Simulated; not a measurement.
# HgPt: the cost of one run

Computed with an electronic-structure code (DFT PBE, scalar-relativistic, plane waves, PAW, unless a step's input says otherwise).

2 further runs of the same task are left out: 2 that didn't finish.

## Step 1: The structure to begin with

The structure is tetragonal, space group P4/mmm (No. 123). The conventional cell has a = 2.971 Å, b = 2.971 Å, c = 3.825 Å, α = 90.00°, β = 90.00°, γ = 90.00°. Hg (site symmetry 4/mmm) has 8 Pt at 2.84 Å and 4 Hg at 2.97 Å as nearest neighbours. Pt (site symmetry 4/mmm) has 8 Hg at 2.84 Å and 4 Pt at 2.97 Å as nearest neighbours.

Coordinates:

```cif
data_structure
_symmetry_space_group_name_H-M 'P 1'
_symmetry_Int_Tables_number 1
_cell_length_a 2.9710
_cell_length_b 2.9710
_cell_length_c 3.8250
_cell_angle_alpha 90.000
_cell_angle_beta 90.000
_cell_angle_gamma 90.000
_cell_volume 33.76
loop_
_atom_site_label
_atom_site_type_symbol
_atom_site_fract_x
_atom_site_fract_y
_atom_site_fract_z
_atom_site_occupancy
Hg1 Hg 0.00000 0.00000 0.00000 1
Pt1 Pt 0.50000 0.50000 0.50000 1
```

Source of the structure: the Crystallography Open Database.

(A quick probe on a coarse mesh, which set the mesh and smearing, is not shown.)

## Step 3: Coarse relaxation

input.yaml reads:

```yaml
crystal:
  lattice:
    - [2.9710009731, 0.0, 0.0]
    - [0.0, 2.9710009731, 0.0]
    - [0.0, 0.0, 3.8250012528]
  atoms:
    - { symbol: Hg, position: [0.0, 0.0, 0.0] }
    - { symbol: Pt, position: [0.5, 0.5, 0.5] }
basis:
  ecutwfc: 420
kpoints:
  mp_grid: { grid: [6, 6, 6] }
hamiltonian:
  xc: pbe
scf:
  occupations: { method: gaussian, width: 0.1 }
output:
  forces: true
  stress: true
  eigenvalues: true
relax:
  adjacent_minimum: "off"
  f_tol: 0.05
  max_steps: 80
  cell: { stress_tol: 0.5 }
```

Command:

```bash
dft run input.yaml --threads 2 --pin off --max-ram 5632MiB --backend cpu --events-out ev --progress --plain --runs-dir out
```

What time and memory should one allow on 2 threads of Arm Neoverse V1, shared host?

About 6.9 s, with a peak of 0.33 GiB.
